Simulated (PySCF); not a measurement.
# C₆H₁₄O: runs on many settings, part 2 of 3

PySCF 2.14.0. Atoms count from 0. Earlier steps stand in the parts before.

### Step 4. Spin-spin couplings: PBE0/6-31G

The job: settings as JSON, then the geometry in Å.

```
{"job": {"kind": "j", "xc": "PBE0", "basis": "6-31G"}, "charge": 0, "multiplicity": 1}
C     -2.225771    -0.970555     0.023276
C     -0.806186    -0.756776     0.537435
C     -0.131661     0.471593    -0.089848
C     -0.636742     1.757135     0.563263
C      1.409906     0.418015     0.029954
C      2.039093    -0.615773    -0.906700
O      1.832354     0.222750     1.361879
H     -2.225837    -1.084880    -1.058815
H     -2.652914    -1.869788     0.461999
H     -2.867897    -0.131862     0.278373
H     -0.832862    -0.638999     1.623518
H     -0.226966    -1.654920     0.308247
H     -0.373609     0.493711    -1.157642
H     -0.266421     2.627890     0.027256
H     -1.722646     1.795348     0.566484
H     -0.279664     1.810453     1.589279
H      1.803734     1.406166    -0.235123
H      1.781612    -0.395730    -1.938884
H      1.698522    -1.621399    -0.667886
H      3.121240    -0.588334    -0.801664
H      1.553795    -0.657100     1.639830
```

Method: PBE0/6-31G indirect spin-spin coupling, non-relativistic, gas phase.

The log of the run:

```text
coarse grid: 16288 points
cycle   1  E = -311.7815723679  dE =  6.453e-01  |g| = 6.901e-01  |ddm| = 3.782e+00
cycle   2  E = -311.7261740140  dE =  5.540e-02  |g| = 8.879e-01  |ddm| = 1.582e+00
cycle   3  E = -311.8876778927  dE = -1.615e-01  |g| = 8.470e-02  |ddm| = 9.431e-01
cycle   4  E = -311.8891702358  dE = -1.492e-03  |g| = 2.500e-02  |ddm| = 1.081e-01
cycle   5  E = -311.8893224999  dE = -1.523e-04  |g| = 2.689e-03  |ddm| = 2.978e-02
cycle   6  E = -311.8893243516  dE = -1.852e-06  |g| = 1.160e-03  |ddm| = 5.488e-03
final grid: 153664 points
cycle   7  E = -311.8301189093  dE = -5.307e-05  |g| = 1.061e-02  |ddm| = 3.708e-02
cycle   8  E = -311.8301075980  dE =  1.131e-05  |g| = 1.284e-02  |ddm| = 2.471e-02
cycle   9  E = -311.8301478028  dE = -4.020e-05  |g| = 1.293e-03  |ddm| = 1.403e-02
cycle  10  E = -311.8301481306  dE = -3.277e-07  |g| = 1.449e-04  |ddm| = 1.302e-03
cycle  11  E = -311.8301481352  dE = -4.658e-09  |g| = 4.265e-05  |ddm| = 2.577e-04
cycle  12  E = -311.8301481357  dE = -4.586e-10  |g| = 1.626e-05  |ddm| = 7.156e-05
converged SCF energy = -311.8301481357

Indirect spin-spin couplings (Hz)
  i      j    bonds     total        FC       PSO       DSO        SD
  0 C    1 C    1     45.487    45.362    -0.069     0.195         -
  0 C    2 C    2     -1.411    -1.326    -0.118     0.033         -
  0 C    3 C    3      0.665     0.660     0.004     0.001         -
  0 C    4 C    3      4.279     4.279     0.043    -0.042         -
  0 C    7 H    1    142.215   140.365     1.088     0.763         -
  0 C    8 H    1    140.446   138.569     1.152     0.724         -
  0 C    9 H    1    141.351   139.506     1.073     0.772         -
  0 C   10 H    2     -5.323    -5.368     0.169    -0.124         -
  0 C   11 H    2     -5.738    -5.767     0.133    -0.104         -
  0 C   12 H    3      4.945     4.794    -0.017     0.167         -
  0 C   13 H    4     -0.204    -0.070     0.113    -0.247         -
  0 C   14 H    4      0.171     0.038    -0.094     0.226         -
  0 C   15 H    4     -0.239    -0.170     0.094    -0.162         -
  1 C    2 C    1     47.765    47.936    -0.443     0.272         -
  1 C    3 C    2     -1.663    -1.611    -0.081     0.029         -
  1 C    4 C    2     -1.938    -1.973    -0.021     0.057         -
  1 C    5 C    3      1.389     1.393    -0.021     0.018         -
  1 C    6 O    3     -0.179    -0.241     0.080    -0.018         -
  1 C    7 H    2     -5.096    -5.130     0.143    -0.110         -
  1 C    8 H    2     -4.234    -4.245     0.143    -0.131         -
  1 C    9 H    2     -5.280    -5.321     0.155    -0.114         -
  1 C   10 H    1    147.325   145.324     0.896     1.105         -
  1 C   11 H    1    140.937   138.812     1.004     1.120         -
  1 C   12 H    2     -4.501    -4.631     0.092     0.038         -
  1 C   13 H    3      9.173     9.403     0.155    -0.385         -
  1 C   14 H    3      2.473     2.399    -0.047     0.121         -
  1 C   15 H    3      2.385     2.338    -0.015     0.063         -
  1 C   16 H    3      4.332     4.531     0.174    -0.372         -
  1 C   18 H    4      0.346     0.180    -0.123     0.289         -
  1 C   19 H    4     -0.316    -0.178     0.113    -0.251         -
  2 C    3 C    1     46.055    46.121    -0.306     0.240         -
  2 C    4 C    1     48.173    48.377    -0.513     0.309         -
  2 C    5 C    2      1.322     1.417    -0.133     0.037         -
  2 C    6 O    2     -0.958    -1.045     0.103    -0.017         -
  2 C    7 H    3      2.730     2.663    -0.070     0.138         -
  2 C    8 H    3      9.586     9.819     0.109    -0.342         -
  2 C    9 H    3      1.686     1.653    -0.062     0.095         -
  2 C   10 H    2     -4.582    -4.726     0.067     0.076         -
  2 C   11 H    2     -4.255    -4.385     0.053     0.077         -
  2 C   12 H    1    151.912   149.822     0.763     1.327         -
  2 C   13 H    2     -3.851    -3.898     0.063    -0.016         -
  2 C   14 H    2     -4.328    -4.395     0.083    -0.015         -
  2 C   15 H    2     -5.586    -5.699     0.084     0.029         -
  2 C   16 H    2     -2.762    -2.876     0.004     0.110         -
  2 C   17 H    3      1.035     0.948    -0.056     0.143         -
  2 C   18 H    3      2.242     2.210    -0.075     0.107         -
  2 C   19 H    3      8.012     8.248     0.116    -0.353         -
  2 C   20 H    3      0.573     0.497     0.002     0.073         -
  3 C    4 C    2     -1.614    -1.570    -0.095     0.051         -
  3 C    5 C    3      3.436     3.462     0.035    -0.061         -
  3 C    6 O    3     -0.192    -0.221     0.035    -0.006         -
  3 C    7 H    4     -0.211    -0.167     0.079    -0.124         -
  3 C    8 H    4     -0.426    -0.286     0.124    -0.265         -
  3 C   10 H    3      4.786     4.624    -0.014     0.177         -
  3 C   11 H    3      6.716     6.930     0.179    -0.393         -
  3 C   12 H    2     -4.644    -4.667     0.075    -0.052         -
  3 C   13 H    1    140.809   138.861     1.114     0.834         -
  3 C   14 H    1    138.808   136.827     1.129     0.853         -
  3 C   15 H    1    145.423   143.604     0.942     0.877         -
  3 C   16 H    3      4.374     4.172    -0.002     0.205         -
  3 C   18 H    4     -0.374    -0.240     0.135    -0.269         -
  3 C   19 H    4      0.542     0.687     0.147    -0.292         -
  3 C   20 H    4     -0.238    -0.086     0.057    -0.208         -
  4 C    5 C    1     46.599    46.880    -0.527     0.246         -
  4 C    6 O    1     20.059    20.600    -0.387    -0.154         -
  4 C    7 H    4     -0.217    -0.189     0.069    -0.098         -
  4 C    8 H    4      0.467     0.580     0.119    -0.232         -
  4 C    9 H    4     -0.502    -0.414     0.113    -0.201         -
  4 C   10 H    3      0.561     0.549    -0.003     0.016         -
  4 C   11 H    3      3.716     3.577    -0.132     0.271         -
  4 C   12 H    2     -1.641    -1.867     0.057     0.170         -
  4 C   13 H    3      1.992     1.917    -0.072     0.147         -
  4 C   14 H    3      9.866    10.071     0.132    -0.337         -
  4 C   15 H    3      3.376     3.304    -0.107     0.180         -
  4 C   16 H    1    168.947   167.482     0.107     1.358         -
  4 C   17 H    2     -1.779    -1.888     0.092     0.017         -
  4 C   18 H    2     -6.036    -6.077     0.025     0.016         -
  4 C   19 H    2     -5.545    -5.544    -0.003     0.002         -
  4 C   20 H    2     -1.907    -1.847     0.220    -0.279         -
  5 C    6 O    2     -0.340    -0.806     0.465     0.001         -
  5 C   10 H    4     -0.187    -0.090     0.098    -0.194         -
  5 C   12 H    3      2.113     1.945    -0.007     0.175         -
  5 C   14 H    4      1.055     1.202     0.153    -0.300         -
  5 C   15 H    4     -0.450    -0.315     0.136    -0.271         -
  5 C   16 H    2     -2.811    -2.781     0.033    -0.063         -
  5 C   17 H    1    139.941   138.000     1.124     0.817         -
  5 C   18 H    1    139.006   136.992     1.141     0.872         -
  5 C   19 H    1    145.155   143.279     1.072     0.804         -
  5 C   20 H    3      0.960     0.866     0.055     0.039         -
  6 O   12 H    3     -1.882    -2.116    -0.006     0.239         -
  6 O   16 H    2    -13.745   -13.091    -0.662     0.008         -
  6 O   17 H    3     -3.511    -3.832     0.065     0.256         -
  6 O   18 H    3     -1.260    -1.221    -0.056     0.017         -
  6 O   19 H    3     -0.327    -0.380     0.064    -0.011         -
  6 O   20 H    1    -54.662   -43.938   -10.055    -0.669         -
  7 H    8 H    2    -19.569   -18.117     0.992    -2.444         -
  7 H    9 H    2    -19.057   -17.670     0.924    -2.311         -
  7 H   10 H    3     12.211    13.893     0.957    -2.639         -
  7 H   11 H    3      3.582     3.840    -0.018    -0.240         -
  7 H   12 H    4      0.522    -0.477    -0.916     1.915         -
  7 H   13 H    5     -0.420     0.028     0.310    -0.758         -
  7 H   15 H    5     -0.716    -0.003     0.524    -1.237         -
  7 H   16 H    5     -0.290     0.137     0.411    -0.838         -
  7 H   17 H    6      0.218    -0.006    -0.175     0.399         -
  7 H   18 H    6      0.188    -0.004    -0.159     0.351         -
  7 H   19 H    6     -0.425    -0.003     0.325    -0.747         -
  7 H   20 H    6     -0.281    -0.026     0.304    -0.560         -
  8 H    9 H    2    -19.722   -18.292     0.982    -2.411         -
  8 H   10 H    3      2.827     3.112     0.001    -0.286         -
  8 H   11 H    3      3.975     4.163    -0.076    -0.112         -
  8 H   12 H    4     -0.926    -0.094     0.504    -1.336         -
  8 H   13 H    5     -0.799    -0.006     0.568    -1.361         -
  8 H   14 H    5     -0.517    -0.080     0.263    -0.700         -
  8 H   15 H    5     -0.485     0.054     0.378    -0.918         -
  8 H   17 H    6     -0.367    -0.005     0.269    -0.631         -
  8 H   19 H    6     -0.436     0.062     0.384    -0.882         -
  9 H   10 H    3      4.282     4.518    -0.034    -0.202         -
  9 H   11 H    3     12.717    14.399     0.925    -2.607         -
  9 H   12 H    4     -0.368    -0.330    -0.155     0.118         -
  9 H   13 H    5     -0.426    -0.065     0.225    -0.587         -
  9 H   14 H    5      1.313    -0.300    -1.192     2.805         -
  9 H   16 H    5     -0.416     0.062     0.459    -0.937         -
  9 H   17 H    6     -0.353    -0.002     0.287    -0.638         -
  9 H   18 H    6     -0.381     0.039     0.345    -0.765         -
  9 H   19 H    6     -0.536     0.051     0.466    -1.053         -
  9 H   20 H    6     -0.280    -0.016     0.294    -0.559         -
 10 H   11 H    2    -17.497   -16.715     0.717    -1.499         -
 10 H   12 H    3      9.194    10.655     0.949    -2.410         -
 10 H   13 H    4     -0.877     0.017     0.584    -1.478         -
 10 H   15 H    4      0.462    -0.432    -0.819     1.713         -
 10 H   16 H    4     -1.295    -0.457     0.563    -1.401         -
 10 H   17 H    5     -0.744    -0.031     0.548    -1.261         -
 10 H   19 H    5     -0.656     0.007     0.460    -1.123         -
 10 H   20 H    5      1.332    -0.360    -1.087     2.779         -
 11 H   12 H    3      0.844     1.138     0.114    -0.408         -
 11 H   13 H    4      1.024     1.992     0.759    -1.727         -
 11 H   14 H    4     -1.208    -0.253     0.633    -1.588         -
 11 H   15 H    4     -1.039    -0.338     0.476    -1.177         -
 11 H   16 H    4     -1.495    -0.531     0.627    -1.591         -
 11 H   18 H    5      1.481    -0.465    -1.441     3.387         -
 11 H   19 H    5     -0.519    -0.156     0.229    -0.592         -
 11 H   20 H    5      1.525    -0.190    -1.077     2.792         -
 12 H   13 H    3      4.221     4.225    -0.138     0.134         -
 12 H   14 H    3      2.493     2.762     0.023    -0.292         -
 12 H   15 H    3     11.299    12.851     0.957    -2.509         -
 12 H   16 H    3      1.076     1.102     0.049    -0.075         -
 12 H   17 H    4      1.201     0.192    -0.900     1.909         -
 12 H   18 H    4     -0.298    -0.255    -0.096     0.054         -
 12 H   19 H    4     -0.388     0.390     0.526    -1.304         -
 12 H   20 H    4     -1.573    -0.576     0.629    -1.626         -
 13 H   14 H    2    -19.187   -17.888     0.909    -2.207         -
 13 H   15 H    2    -19.693   -18.466     0.864    -2.091         -
 13 H   16 H    4      0.718    -0.353    -0.856     1.927         -
 13 H   18 H    5     -0.604     0.038     0.506    -1.149         -
 13 H   19 H    5     -0.474    -0.031     0.363    -0.806         -
 13 H   20 H    5     -1.134    -0.014     0.553    -1.673         -
 14 H   15 H    2    -18.907   -17.655     0.861    -2.114         -
 14 H   16 H    4     -0.704     0.095     0.562    -1.361         -
 14 H   17 H    5     -0.500    -0.033     0.394    -0.861         -
 14 H   18 H    5     -0.667    -0.093     0.485    -1.059         -
 14 H   19 H    5     -0.323     0.405     0.572    -1.300         -
 14 H   20 H    5     -0.686     0.034     0.421    -1.141         -
 15 H   16 H    4     -0.172    -0.334    -0.221     0.383         -
 15 H   17 H    5     -0.630    -0.001     0.504    -1.133         -
 15 H   18 H    5     -0.555     0.016     0.419    -0.990         -
 15 H   19 H    5     -0.659    -0.071     0.438    -1.027         -
 15 H   20 H    5     -0.217     0.079    -0.177    -0.119         -
 16 H   17 H    3      2.367     2.457    -0.004    -0.086         -
 16 H   18 H    3     10.977    12.635     0.934    -2.592         -
 16 H   19 H    3      4.196     4.280    -0.029    -0.054         -
 16 H   20 H    3     13.719    16.689     1.191    -4.162         -
 17 H   18 H    2    -19.586   -18.328     0.917    -2.175         -
 17 H   19 H    2    -19.833   -18.477     0.998    -2.354         -
 17 H   20 H    4     -2.040    -0.884     0.628    -1.784         -
 18 H   19 H    2    -18.880   -17.668     0.952    -2.163         -
 18 H   20 H    4      1.041     0.046    -0.780     1.776         -
 19 H   20 H    4     -0.717    -0.222     0.031    -0.526         -
```

Run time: 31 s. Hardware: 1 thread of Arm Neoverse N1, shared host; peak memory 0.59 GiB.

This basis has no tight s functions, so the Fermi-contact terms are rough.

This run: J(C4,H16) 168.9 Hz, J(C2,H12) 151.9 Hz, J(C1,H10) 147.3 Hz (means over like pairs).

### Step 5. NMR shieldings: PBE/pcseg-1

Same as in step 4 but for these lines:

```diff
@@ -1,2 +1,2 @@
-{"job": {"kind": "j", "xc": "PBE0", "basis": "6-31G"}, "charge": 0, "multiplicity": 1}
+{"job": {"kind": "nmr", "xc": "PBE", "basis": "pcseg-1", "pop": false}, "charge": 0, "multiplicity": 1}
 C     -2.225771    -0.970555     0.023276
```

With the program's defaults for keys left out, this is: GIAO PBE/pcseg-1 NMR shielding, non-relativistic, gas phase.

The log of the run:

```text
coarse grid: 16288 points
cycle   1  E = -311.5665695861  dE =  3.937e-01  |g| = 8.340e-01  |ddm| = 4.219e+00
cycle   2  E = -311.2739517104  dE =  2.926e-01  |g| = 1.427e+00  |ddm| = 2.512e+00
cycle   3  E = -311.7283808151  dE = -4.544e-01  |g| = 1.609e-01  |ddm| = 1.787e+00
cycle   4  E = -311.7333033188  dE = -4.923e-03  |g| = 5.559e-02  |ddm| = 2.038e-01
cycle   5  E = -311.7339662506  dE = -6.629e-04  |g| = 1.116e-02  |ddm| = 6.525e-02
cycle   6  E = -311.7339890918  dE = -2.284e-05  |g| = 5.339e-03  |ddm| = 1.901e-02
cycle   7  E = -311.7339959981  dE = -6.906e-06  |g| = 7.265e-04  |ddm| = 5.674e-03
final grid: 153664 points
cycle   8  E = -311.8091783405  dE = -7.697e-05  |g| = 1.953e-02  |ddm| = 6.896e-02
cycle   9  E = -311.8090107036  dE =  1.676e-04  |g| = 3.308e-02  |ddm| = 4.911e-02
cycle  10  E = -311.8092703650  dE = -2.597e-04  |g| = 3.635e-03  |ddm| = 3.372e-02
cycle  11  E = -311.8092729581  dE = -2.593e-06  |g| = 5.666e-04  |ddm| = 4.043e-03
cycle  12  E = -311.8092730287  dE = -7.060e-08  |g| = 1.034e-04  |ddm| = 7.998e-04
cycle  13  E = -311.8092730308  dE = -2.062e-09  |g| = 4.766e-05  |ddm| = 1.562e-04
cycle  14  E = -311.8092730313  dE = -5.585e-10  |g| = 6.848e-06  |ddm| = 5.043e-05
converged SCF energy = -311.8092730313

GIAO shielding tensors (ppm)
atom      isotropic    diamagn.    paramagn.     s11        s22        s33       span
  0 C      175.542     245.799     -70.258    159.635    174.231    192.758     33.123
  1 C      165.652     250.210     -84.558    157.044    163.862    176.051     19.007
  2 C      141.332     249.144    -107.812    124.346    142.828    156.821     32.475
  3 C      171.611     247.939     -76.327    152.580    170.740    191.514     38.934
  4 C      111.669     245.369    -133.701     88.280    110.850    135.876     47.595
  5 C      166.880     248.442     -81.562    141.483    165.662    193.494     52.011
  6 O      286.972     391.077    -104.105    239.770    296.926    324.220     84.450
  7 H       31.043      30.561       0.482     26.780     29.160     37.189     10.410
  8 H       30.464      28.347       2.117     25.791     27.819     37.782     11.992
  9 H       30.459      30.247       0.212     25.478     30.002     35.897     10.418
 10 H       30.914      33.528      -2.614     26.750     30.939     35.052      8.302
 11 H       30.339      34.299      -3.960     24.560     31.929     34.527      9.967
 12 H       30.791      35.786      -4.995     27.976     30.186     34.212      6.235
 13 H       30.870      30.953      -0.083     26.615     28.147     37.848     11.233
 14 H       30.539      31.473      -0.934     25.003     30.490     36.124     11.121
 15 H       30.291      31.152      -0.861     26.353     29.399     35.120      8.767
 16 H       28.048      32.446      -4.398     25.645     27.272     31.227      5.582
 17 H       30.873      30.899      -0.026     26.522     28.793     37.303     10.781
 18 H       30.570      31.891      -1.320     26.657     30.987     34.066      7.409
 19 H       30.280      28.767       1.513     26.541     27.752     36.547     10.007
 20 H       32.271      34.727      -2.456     24.046     31.233     41.532     17.486
```

It took 57 s on 1 thread of Arm Neoverse N1, shared host; peak memory 0.65 GiB.

This run: δ C4 81.0, C2 51.4, C1 27.0, C5 25.8, H16 3.73, H11 1.43 ppm.

(Part 2 of 3 ends here.)
